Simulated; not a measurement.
# In2PN: vibrational, elastic and dielectric response, part 2 of 2

Aim: for In2PN, compute its response, compute the phonons at Γ and, if it has a gap, its response to an electric field, read the electric field gradients at the nuclei and compute the elastic constants.

DFT PBEsol, scalar-relativistic, plane waves, PAW. The cell was made up by rule, so the compound may not exist in this form.

## Step 4: Elastic constants, atoms relaxed

Contents of input.yaml:

```yaml
crystal:
  lattice:
    - [3.8157016689, 0.0, 0.0]
    - [-1.9078508344, 3.3044945785, 0.0]
    - [0.0, 0.0, 6.3843621357]
  atoms:
    - { symbol: In, position: [0.0, 0.0, 0.5385422333] }
    - { symbol: In, position: [0.6666666667, 0.3333333333, -0.0327889701] }
    - { symbol: P, position: [0.6666666667, 0.3333333333, 0.3670871877] }
    - { symbol: "N", position: [0.0, 0.0, 0.8771615489] }
basis:
  ecutwfc: 420
kpoints:
  mp_grid: { grid: [12, 12, 8] }
hamiltonian:
  xc: pbesol
scf:
  occupations: { method: fermi_dirac, width: 0.15 }
output:
  forces: true
  stress: true
  eigenvalues: true
elastic:
  mode: relaxed_ion
  amplitude: 0.005
  stencil: two_point
```

Command:

```
dft run input.yaml --threads 2 --pin off --max-ram 6144MiB --backend cpu --events-out ev --progress --plain --runs-dir out
```

Log:

```text
Warning: RAYON_NUM_THREADS=2 ignored (pool sized by the plan → 2); use --threads N
band count auto-derived: 24 (N_el = 36.0; filled up to band 18; 22 by the electrons, moments and atoms)
Engine: dft, aarch64-unknown-linux-gnu
Pseudopotentials: kind: paw
Pseudopotential: In, paw, valence charge 13, recommended cutoff 420 eV (normal), In.paw
Pseudopotential: P, paw, valence charge 5, recommended cutoff 420 eV (normal), P.paw
Pseudopotential: N, paw, valence charge 5, recommended cutoff 420 eV (normal), N.paw
Functional definition: PBEsol
  exchange = pbesol_x
  correlation = pbesol_c
Crystal: 4 atoms, lattice volume = 80.500 Å³
Basis set: ecut = 420 eV, 1581 PW (Γ), exchange–correlation on 54×54×90 points (8 copies of the dense FFT grid, shifted against one another)
Bands: 24, of which v1, the nominal top of the filled ones, is band 18 counted from 1 (17 counted from 0)
Symmetry: 6 space group operations
Space group: P3m1 (ITA 156), of the structure as read, at distance tolerance 4.3e-5 Å
k-points: 131 of 1152 (time reversal used)
Non-local potential: In, projectors of the file, l = 0: 2, l = 1: 2, l = 2: 2, l = 3: 2
Non-local potential: P, projectors of the file, l = 0: 2, l = 1: 2, l = 2: 2
Non-local potential: N, projectors of the file, l = 0: 2, l = 1: 2, l = 2: 1
PAW form: soft (Blöchl's): semilocal exchange-correlation on the pseudo side does not see the compensation charge
PAW frozen core: In, regenerated for the run's functional, and the local potential with it (the file was generated under x = pbe(κ = 0.804, μ = 0.2195149727645171), c = pbe(β = 0.06672455060314922))
PAW frozen core: P, regenerated for the run's functional, and the local potential with it (the file was generated under x = pbe(κ = 0.804, μ = 0.2195149727645171), c = pbe(β = 0.06672455060314922))
PAW frozen core: N, regenerated for the run's functional, and the local potential with it (the file was generated under x = pbe(κ = 0.804, μ = 0.2195149727645171), c = pbe(β = 0.06672455060314922))
PAW one-centre angular grid: In, 590 points (default); XC on 64 Gauss nodes
PAW one-centre angular grid: P, 110 points (default); XC on 64 Gauss nodes
PAW one-centre angular grid: N, 110 points (default); XC on 64 Gauss nodes
Initial density: superposition of atomic densities (neutral atoms: chi_scale 0, normalization atom), corrected by the library's trained network
Initial wavefunctions: pseudopotential atomic-orbital guess
Functional: x = pbesol(κ = 0.804, μ = 0.12345679012345678), c = pbesol(β = 0.046)
SCF iter   1: F=—  HF=-12169.077930 eV  |F-HF|=—  |Δ(HF+E_count)|=         —  Δρ=1.17e-2  dr2=1.44e-1  ethr=1.77e-3  ⟨swp⟩=6.9  Hψ=16175  notcnv=0
preconditioner: auto → Kerker (q_TF=auto, 2.386 Å⁻¹)  [metal: Δε(μ)=0.035 eV  Ē_g=14.537 eV  σ=0.150 eV  W_gap=0.06  n_scr=22 (ndim 8)  ℏωp=24.8 eV  f_vac=0.014  D(μ)=0.43/eV (n_scr^D=0)]
SCF iter   2: F=—  HF=-12169.048599 eV  |F-HF|=—  |Δ(HF+E_count)|=   2.93e-2  Δρ=3.28e-3  dr2=1.04e-2  ethr=4.01e-4  ⟨swp⟩=2.0  Hψ=5257  notcnv=0
preconditioner: auto → LDOS  [metal: Δε(μ)=0.014 eV  Ē_g=14.543 eV  σ=0.150 eV  W_gap=0.02  n_scr=22 (ndim 8)  ℏωp=24.8 eV  f_vac=0.014  D(μ)=0.47/eV (n_scr^D=2)  β→1.0]
SCF iter   3: F=—  HF=-12169.046664 eV  |F-HF|=—  |Δ(HF+E_count)|=   1.93e-3  Δρ=1.28e-3  dr2=3.90e-3  ethr=2.89e-5  ⟨swp⟩=2.2  Hψ=5410  notcnv=0
SCF iter   4: F=—  HF=-12169.045855 eV  |F-HF|=—  |Δ(HF+E_count)|=   8.09e-4  Δρ=4.67e-4  dr2=5.80e-4  ethr=1.08e-5  ⟨swp⟩=2.3  Hψ=5405  notcnv=0
SCF iter   5: F=—  HF=-12169.045729 eV  |F-HF|=—  |Δ(HF+E_count)|=   1.26e-4  Δρ=1.56e-4  dr2=2.20e-5  ethr=1.61e-6  ⟨swp⟩=3.2  Hψ=6162  notcnv=0
SCF iter   6: F=—  HF=-12169.045722 eV  |F-HF|=—  |Δ(HF+E_count)|=   7.28e-6  Δρ=4.18e-5  dr2=1.85e-6  ethr=6.10e-8  ⟨swp⟩=2.3  Hψ=5301  notcnv=0
SCF iter   7: F=—  HF=-12169.045721 eV  |F-HF|=—  |Δ(HF+E_count)|=   2.61e-7  Δρ=8.45e-6  dr2=6.36e-8  ethr=5.14e-9  ⟨swp⟩=2.1  Hψ=3917  notcnv=0
SCF iter   8: F=—  HF=-12169.045721 eV  |F-HF|=—  |Δ(HF+E_count)|=   1.88e-8  Δρ=1.30e-6  dr2=1.04e-9  ethr=1.77e-10  ⟨swp⟩=2.1  Hψ=5527  notcnv=0
SCF iter   9: F=—  HF=-12169.045721 eV  |F-HF|=—  |Δ(HF+E_count)|=  4.97e-10  Δρ=2.18e-7  dr2=2.93e-11  ethr=2.88e-12  ⟨swp⟩=2.3  Hψ=5787  notcnv=0
SCF iter  10: F=—  HF=-12169.045721 eV  |F-HF|=—  |Δ(HF+E_count)|=  6.91e-11  Δρ=4.45e-8  dr2=1.23e-12  ethr=8.15e-14 (applied; sched 1.00e-12)  ⟨swp⟩=2.2  Hψ=5946  notcnv=0
SCF iter  11: F=—  HF=-12169.045721 eV  |F-HF|=—  |Δ(HF+E_count)|=    0.00e0  Δρ=1.09e-8  dr2=1.09e-13  ethr=1.00e-12  ⟨swp⟩=5.8  Hψ=12648  notcnv=0
SCF iter  12: F=-12169.045721 eV  HF=-12169.045721 eV  |F-HF|=1.82e-12  |Δ(HF+E_count)|=  1.82e-12  Δρ=2.95e-9  dr2=8.54e-15  ethr=1.00e-12  ⟨swp⟩=4.8  Hψ=9453  notcnv=0
SCF 1 converged in 12 iterations: F = -12169.045721 eV  dr2 = 8.54e-15
relax step   1: F+E_penalty+E_count = -12169.04572145 eV  Δ(F+E_penalty+E_count) = +0.000e0 eV  max|allowed force component| = 4.285e-4 eV/Å  Δτ_max = 0.0000 Å  (12 SCF iters, accepted)
[... from here on, the SCF cycles and remarks between the steps are left out ...]
relax step   2: F+E_penalty+E_count = -12169.04572145 eV  Δ(F+E_penalty+E_count) = -7.834e-9 eV  max|allowed force component| = 8.757e-5 eV/Å  Δτ_max = 0.0000 Å  (8 SCF iters, accepted)
relax step   3: F+E_penalty+E_count = -12169.04572145 eV  Δ(F+E_penalty+E_count) = -5.311e-10 eV  max|allowed force component| = 2.795e-5 eV/Å  Δτ_max = 0.0000 Å  (7 SCF iters, accepted)
relax step   1: F+E_penalty+E_count = -12169.04462082 eV  Δ(F+E_penalty+E_count) = +0.000e0 eV  max|allowed force component| = 5.719e-2 eV/Å  Δτ_max = 0.0000 Å  (11 SCF iters, accepted)
relax step   2: F+E_penalty+E_count = -12169.04491080 eV  Δ(F+E_penalty+E_count) = -2.900e-4 eV  max|allowed force component| = 4.445e-3 eV/Å  Δτ_max = 0.0052 Å  (9 SCF iters, accepted)
relax step   3: F+E_penalty+E_count = -12169.04491384 eV  Δ(F+E_penalty+E_count) = -3.042e-6 eV  max|allowed force component| = 2.249e-3 eV/Å  Δτ_max = 0.0006 Å  (8 SCF iters, accepted)
relax step   4: F+E_penalty+E_count = -12169.04491425 eV  Δ(F+E_penalty+E_count) = -4.088e-7 eV  max|allowed force component| = 3.135e-4 eV/Å  Δτ_max = 0.0002 Å  (8 SCF iters, accepted)
relax step   5: F+E_penalty+E_count = -12169.04491426 eV  Δ(F+E_penalty+E_count) = -1.271e-8 eV  max|allowed force component| = 8.229e-6 eV/Å  Δτ_max = 0.0000 Å  (6 SCF iters, accepted)
relax step   1: F+E_penalty+E_count = -12169.04464324 eV  Δ(F+E_penalty+E_count) = +0.000e0 eV  max|allowed force component| = 5.507e-2 eV/Å  Δτ_max = 0.0000 Å  (11 SCF iters, accepted)
relax step   2: F+E_penalty+E_count = -12169.04491959 eV  Δ(F+E_penalty+E_count) = -2.763e-4 eV  max|allowed force component| = 2.990e-3 eV/Å  Δτ_max = 0.0056 Å  (9 SCF iters, accepted)
relax step   3: F+E_penalty+E_count = -12169.04492002 eV  Δ(F+E_penalty+E_count) = -4.310e-7 eV  max|allowed force component| = 6.151e-4 eV/Å  Δτ_max = 0.0002 Å  (7 SCF iters, accepted)
relax step   4: F+E_penalty+E_count = -12169.04492001 eV  Δ(F+E_penalty+E_count) = +1.090e-9 eV  max|allowed force component| = 6.069e-4 eV/Å  Δτ_max = 0.0001 Å  (7 SCF iters, rejected (line search))
relax step   5: F+E_penalty+E_count = -12169.04492004 eV  Δ(F+E_penalty+E_count) = -2.187e-8 eV  max|allowed force component| = 5.125e-5 eV/Å  Δτ_max = 0.0001 Å  (7 SCF iters, accepted)
relax step   6: F+E_penalty+E_count = -12169.04492004 eV  Δ(F+E_penalty+E_count) = -3.383e-10 eV  max|allowed force component| = 9.162e-6 eV/Å  Δτ_max = 0.0000 Å  (6 SCF iters, accepted)
relax step   1: F+E_penalty+E_count = -12169.04436685 eV  Δ(F+E_penalty+E_count) = +0.000e0 eV  max|allowed force component| = 7.047e-2 eV/Å  Δτ_max = 0.0000 Å  (11 SCF iters, accepted)
relax step   2: F+E_penalty+E_count = -12169.04465237 eV  Δ(F+E_penalty+E_count) = -2.855e-4 eV  max|allowed force component| = 2.646e-3 eV/Å  Δτ_max = 0.0042 Å  (9 SCF iters, accepted)
relax step   3: F+E_penalty+E_count = -12169.04465277 eV  Δ(F+E_penalty+E_count) = -3.933e-7 eV  max|allowed force component| = 6.470e-4 eV/Å  Δτ_max = 0.0002 Å  (8 SCF iters, accepted)
relax step   4: F+E_penalty+E_count = -12169.04465280 eV  Δ(F+E_penalty+E_count) = -2.822e-8 eV  max|allowed force component| = 1.694e-4 eV/Å  Δτ_max = 0.0001 Å  (7 SCF iters, accepted)
relax step   5: F+E_penalty+E_count = -12169.04465280 eV  Δ(F+E_penalty+E_count) = -1.011e-9 eV  max|allowed force component| = 3.003e-6 eV/Å  Δτ_max = 0.0000 Å  (7 SCF iters, accepted)
relax step   1: F+E_penalty+E_count = -12169.04440668 eV  Δ(F+E_penalty+E_count) = +0.000e0 eV  max|allowed force component| = 6.510e-2 eV/Å  Δτ_max = 0.0000 Å  (11 SCF iters, accepted)
relax step   2: F+E_penalty+E_count = -12169.04466126 eV  Δ(F+E_penalty+E_count) = -2.546e-4 eV  max|allowed force component| = 3.190e-3 eV/Å  Δτ_max = 0.0038 Å  (9 SCF iters, accepted)
relax step   3: F+E_penalty+E_count = -12169.04466165 eV  Δ(F+E_penalty+E_count) = -3.882e-7 eV  max|allowed force component| = 2.953e-5 eV/Å  Δτ_max = 0.0002 Å  (7 SCF iters, accepted)
relax step   1: F+E_penalty+E_count = -12169.04542463 eV  Δ(F+E_penalty+E_count) = +0.000e0 eV  max|allowed force component| = 4.166e-2 eV/Å  Δτ_max = 0.0000 Å  (11 SCF iters, accepted)
relax step   2: F+E_penalty+E_count = -12169.04554588 eV  Δ(F+E_penalty+E_count) = -1.212e-4 eV  max|allowed force component| = 6.504e-3 eV/Å  Δτ_max = 0.0049 Å  (9 SCF iters, accepted)
relax step   3: F+E_penalty+E_count = -12169.04555183 eV  Δ(F+E_penalty+E_count) = -5.948e-6 eV  max|allowed force component| = 1.441e-3 eV/Å  Δτ_max = 0.0015 Å  (9 SCF iters, accepted)
relax step   4: F+E_penalty+E_count = -12169.04555204 eV  Δ(F+E_penalty+E_count) = -2.179e-7 eV  max|allowed force component| = 6.450e-5 eV/Å  Δτ_max = 0.0002 Å  (7 SCF iters, accepted)
relax step   5: F+E_penalty+E_count = -12169.04555204 eV  Δ(F+E_penalty+E_count) = -3.456e-10 eV  max|allowed force component| = 2.742e-5 eV/Å  Δτ_max = 0.0000 Å  (6 SCF iters, accepted)
relax step   1: F+E_penalty+E_count = -12169.04542568 eV  Δ(F+E_penalty+E_count) = +0.000e0 eV  max|allowed force component| = 4.086e-2 eV/Å  Δτ_max = 0.0000 Å  (11 SCF iters, accepted)
relax step   2: F+E_penalty+E_count = -12169.04555063 eV  Δ(F+E_penalty+E_count) = -1.250e-4 eV  max|allowed force component| = 2.916e-3 eV/Å  Δτ_max = 0.0061 Å  (9 SCF iters, accepted)
relax step   3: F+E_penalty+E_count = -12169.04555129 eV  Δ(F+E_penalty+E_count) = -6.636e-7 eV  max|allowed force component| = 1.834e-3 eV/Å  Δτ_max = 0.0004 Å  (8 SCF iters, accepted)
relax step   4: F+E_penalty+E_count = -12169.04555148 eV  Δ(F+E_penalty+E_count) = -1.846e-7 eV  max|allowed force component| = 9.514e-5 eV/Å  Δτ_max = 0.0001 Å  (7 SCF iters, accepted)
relax step   5: F+E_penalty+E_count = -12169.04555148 eV  Δ(F+E_penalty+E_count) = -6.003e-10 eV  max|allowed force component| = 4.443e-5 eV/Å  Δτ_max = 0.0000 Å  (6 SCF iters, accepted)
iter 1 solved again at ethr=1.00e-12 eV; its pass at ethr=3.10e-3 eV (dr2=5.34e-11 eV) is discarded
SCF iter   1: F=—  HF=-12169.045558 eV  |F-HF|=—  |Δ(HF+E_count)|=         —  Δρ=6.18e-7  dr2=5.68e-11  ethr=1.00e-12  ⟨swp⟩=2.1  Hψ=41613  notcnv=0
SCF iter   2: F=—  HF=-12169.045551 eV  |F-HF|=—  |Δ(HF+E_count)|=   6.66e-6  Δρ=6.21e-7  dr2=7.39e-11  ethr=1.58e-13 (applied; sched 1.00e-12)  ⟨swp⟩=4.0  Hψ=20278  notcnv=0
SCF iter   3: F=—  HF=-12169.045551 eV  |F-HF|=—  |Δ(HF+E_count)|=  3.27e-11  Δρ=3.19e-7  dr2=1.38e-11  ethr=2.05e-13 (applied; sched 1.00e-12)  ⟨swp⟩=2.2  Hψ=13571  notcnv=0
SCF iter   4: F=—  HF=-12169.045551 eV  |F-HF|=—  |Δ(HF+E_count)|=  7.28e-12  Δρ=2.42e-7  dr2=8.87e-12  ethr=3.84e-14 (applied; sched 1.00e-12)  ⟨swp⟩=1.1  Hψ=7699  notcnv=0
SCF iter   5: F=—  HF=-12169.045551 eV  |F-HF|=—  |Δ(HF+E_count)|=    0.00e0  Δρ=1.91e-7  dr2=5.49e-12  ethr=2.47e-14 (applied; sched 1.00e-12)  ⟨swp⟩=1.0  Hψ=7693  notcnv=0
SCF iter   6: F=—  HF=-12169.045551 eV  |F-HF|=—  |Δ(HF+E_count)|=  7.28e-12  Δρ=9.48e-8  dr2=1.33e-12  ethr=1.53e-14 (applied; sched 1.00e-12)  ⟨swp⟩=1.6  Hψ=8219  notcnv=0
SCF iter   7: F=—  HF=-12169.045551 eV  |F-HF|=—  |Δ(HF+E_count)|=    0.00e0  Δρ=4.44e-8  dr2=2.94e-13  ethr=3.71e-15 (applied; sched 1.00e-12)  ⟨swp⟩=1.9  Hψ=8958  notcnv=0
SCF iter   8: F=-12169.045551 eV  HF=-12169.045551 eV  |F-HF|=3.64e-12  |Δ(HF+E_count)|=  1.82e-12  Δρ=1.33e-8  dr2=2.59e-14  ethr=1.00e-12  ⟨swp⟩=3.4  Hψ=25180  notcnv=0
SCF 39 converged in 8 iterations: F = -12169.045551 eV  dr2 = 2.59e-14
SCF converged after 9 iterations
Free energy (F): -12169.045721 eV
Harris-Foulkes:  -12169.045721 eV  (|F-HF|=3.64e-12)
Internal energy: -12169.010605 eV  (E = F + TS)
E sigma→0 (E₀):  -12169.028163 eV
Entropy (-TS):   -0.035117 eV (-8.779 meV/atom)
Fermi energy:    8.576202 eV
--- Per-component energies (eV) ---
  E_band       = -67.868901
  E_kinetic    = 684.813556
  E_local      = -2777.561233  (includes V_loc(G=0)·N_el)
  E_nonlocal   = 819.138794
  E_hartree    = 1088.515222
  E_xc         = -545.803588
  E_vxc        = -334.480925  (∫ρ·V_xc dr)
  E_paw        = -8847.487140  (= ΣΔE_a)
  E_vpaw       = -636.809675  (= ΣTr[D̂ρ^β])
  E_aug_tail   = 0.000140  (compensation charges beyond the density's cutoff)
  E_ewald      = -2591.172356
  E_core_change = 0.546000  (= ΣΔE_core)
  E_smearing   = -0.035117  (= −TS)
  E_closure    = 0.000000  (closes the sum)
  Σ components = -12169.045721   (vs F -12169.045721, Δ=0.00e0)
--- Forces (eV/Å), atoms counted from 1 ---
  atom   1  In     0.00000000     0.00000000     0.00001603
  atom   2  In     0.00000000    -0.00000000     0.00001614
  atom   3  P      0.00000000    -0.00000000    -0.00002795
  atom   4  N     -0.00000000    -0.00000000    -0.00000427
  max |Σ_I F_I| component: 5.73e-8 eV/Å
--- Stress (GPa, compression-positive) ---
       -0.001846      -0.000000       0.000000
       -0.000000      -0.001846      -0.000000
        0.000000      -0.000000       0.005139
  P = ⅓ Tr σ = 0.0005 GPa (0.005 kbar)
--- Band table (eV; the first three rows and the last of 131) ---
  k-point 0: bands = ["-6.8653", "-5.9721", "-5.9721", "-5.9453", "-5.8394", "-5.8394", "-5.7911", "-5.7911", "-5.5664", "-5.5664", "-5.0993", "-2.5155", "2.0370", "6.5924", "6.5924", "6.9385", "7.5795", "8.6897", "8.6897", "11.2635", "13.7528", "13.7528", "14.1107", "15.0119"]
  k-point 1: bands = ["-6.8642", "-5.9719", "-5.9719", "-5.9470", "-5.8420", "-5.8420", "-5.7883", "-5.7883", "-5.5668", "-5.5668", "-5.0727", "-2.6007", "2.2118", "6.5047", "6.6030", "6.6030", "7.9456", "8.6730", "8.6730", "11.3026", "13.5835", "13.7653", "13.7653", "15.2848"]
  k-point 2: bands = ["-6.8614", "-5.9716", "-5.9716", "-5.9510", "-5.8475", "-5.8475", "-5.7823", "-5.7823", "-5.5677", "-5.5677", "-5.0034", "-2.8004", "2.6810", "5.8064", "6.6294", "6.6294", "8.4372", "8.6321", "8.6321", "11.4009", "12.7968", "13.8035", "13.8035", "15.2507"]
  k-point 130: bands = ["-6.9627", "-6.0753", "-5.9352", "-5.9216", "-5.8667", "-5.7947", "-5.7143", "-5.6505", "-5.6083", "-5.6044", "-3.7331", "-0.7629", "2.3802", "2.6365", "4.3122", "4.9972", "6.1714", "6.8224", "10.8302", "11.5200", "11.8048", "12.7540", "14.2648", "15.5661"]
--- Elastic constants: 3 strain directions × 2 members + reference (group order 6) ---
  dense FFT box of the reference and of every strained cell: 27×27×45
  strains applied: 11, 33, 23; error gains: componentwise 1.00 (the most a stress slope's error grows in a printed constant), spectral 1.41 (1 for all six strains in a standard setting)
  reference relaxed by the batch: 3 steps; max|allowed force component| 4.28e-4 eV/Å at the deck's positions, 2.80e-5 at the last accepted step, 2.79e-5 by the solve of record
  largest displacement 2.7e-5 Å; the constants are those of the deck's cell at these positions:
  atoms:
    - { symbol: In, position: [-2.775557561562892e-17, -2.428422230642242e-35, 0.5385442997168464] }
    - { symbol: In, position: [0.6666666666666667, 0.33333333333333337, -0.03278808618973463] }
    - { symbol: P, position: [0.6666666666666667, 0.33333333333333337, 0.3670883996078512] }
    - { symbol: N, position: [-2.775557561562892e-17, 1.457053336591683e-35, 0.877157386665037] }
  C = ∂σ_k/∂η_j (tension-positive GPa; Voigt order 11 22 33 23 13 12):
       126.713     64.150     56.536      4.442      0.000     -0.000
        64.150    126.713     56.536     -4.442     -0.000      0.000
        56.537     56.537    168.814     -0.000      0.000      0.000
         4.444     -4.444      0.000     26.840     -0.000     -0.000
         0.000     -0.000     -0.000     -0.000     26.840      4.444
         0.000     -0.000     -0.000     -0.000      4.442     31.282
  reference stress σ⁰ (GPa):      0.002      0.002     -0.005      0.000     -0.000      0.000
  C* (energy form; C + prestress term) asymmetry max|C*_kj − C*_jk| = 5.840e-3 GPa — a small one proves nothing (zero by symmetry where the batch's group is 432, −43m or m−3m); a large one is finite-difference/SCF noise where every solve meets its electron count
  moduli (Voigt/Reuss/Hill, GPa): K = 86.30/85.42/85.86   G = 33.33/30.90/32.11   E = 85.66   ν = 0.334
  mechanically stable: yes (min eigenvalue of sym C = 24.09 GPa)
  strain η (Voigt 11):  stress-route row diagonal C_11 = 126.71 GPa, energy-path curvature d²(F+E_count+ΔE)/dδ²/Ω₀ = 126.68 GPa
         δ    σ_11 (GPa)             F (eV)   n_scf  n_hpsi   n_pw
    -5.000e-3      -0.6378      -12169.0449143       8  135981   1586   relax 5 steps, max|allowed force component| 8.23e-6 eV/Å
     5.000e-3       0.6293      -12169.0449200       8  136693   1605   relax 6 steps, max|allowed force component| 9.16e-6 eV/Å
  strain η (Voigt 33):  stress-route row diagonal C_33 = 168.81 GPa, energy-path curvature d²(F+E_count+ΔE)/dδ²/Ω₀ = 168.85 GPa
         δ    σ_33 (GPa)             F (eV)   n_scf  n_hpsi   n_pw
    -5.000e-3      -0.8578      -12169.0446528       8   56410   1585   relax 5 steps, max|allowed force component| 3.00e-6 eV/Å
     5.000e-3       0.8304      -12169.0446616       9   58137   1601   relax 3 steps, max|allowed force component| 2.95e-5 eV/Å
  strain η (Voigt 23):  stress-route row diagonal C_44 = 26.84 GPa, energy-path curvature d²(F+E_count+ΔE)/dδ²/Ω₀ = 26.85 GPa
         δ    σ_23 (GPa)             F (eV)   n_scf  n_hpsi   n_pw
    -5.000e-3      -0.1338      -12169.0455520       8  135779   1596   relax 5 steps, max|allowed force component| 2.74e-5 eV/Å
     5.000e-3       0.1346      -12169.0455515       8  136778   1596   relax 5 steps, max|allowed force component| 4.44e-5 eV/Å
```

It took 17 min on 2 threads of Arm Neoverse V1, shared host; peak memory 0.83 GiB.

What follows for a polycrystal (Hill averages; density 5.665 g/cm³):

| quantity | value |
| --- | --- |
| bulk modulus B | 85.9 GPa |
| shear modulus G | 32.1 GPa |
| B/G | 2.67 |
| universal anisotropy index | 0.40 |
| sound speeds v_l, v_t | 4766, 2381 m/s |
| Debye temperature Θ | 292 K |

Young's modulus by Cartesian direction:

| direction | E (GPa) |
| --- | --- |
| (1, 0, 0) | 87 |
| (0, 1, 0) | 87 |
| (0, 0, 1) | 135 |
| (1, 1, 0) | 87 |
| (1, 0, 1) | 76 |
| (0, 1, 1) | 69 |
| (1, 1, 1) | 82 |

## Step 5: Summary of results

What follows sums up all 2 parts.

| quantity | value |
| --- | --- |
| optical modes at Γ | 59 to 487 cm⁻¹ |
| largest V_zz, in size | 3.46 ×10²¹ V/m² at P |
| C11, C12, C44 (relaxed-ion) | 127, 64, 27 GPa |
| C33, C13, C66 (relaxed-ion) | 169, 57, 31 GPa |
| B, G, E (Hill) (relaxed-ion) | 86, 32, 86 GPa |
| Poisson ratio (relaxed-ion) | 0.33 |
| Debye temperature | 292 K |

What this shows: All optical modes at Γ are real, so no distortion that keeps the cell lowers the energy to second order; that says nothing of other wave vectors. P3 feels the strongest gradient, 3.46 ×10²¹ V/m². η is zero at all sites: each lies on an axis of threefold or higher symmetry, or has no gradient. Spin-orbit coupling is left out, which matters for gradients at heavy nuclei. The tensor is positive definite (least eigenvalue 24 GPa), so the crystal resists every homogeneous strain. By Pugh's rule of thumb B/G = 2.67 (over 1.75) points to a ductile solid; Young's modulus ranges from about 66 to 135 GPa with direction. A spin-polarised run here lost its starting moments, which speaks against magnetism, though one start doesn't rule it out. For a metal these values are sensitive to the k mesh.
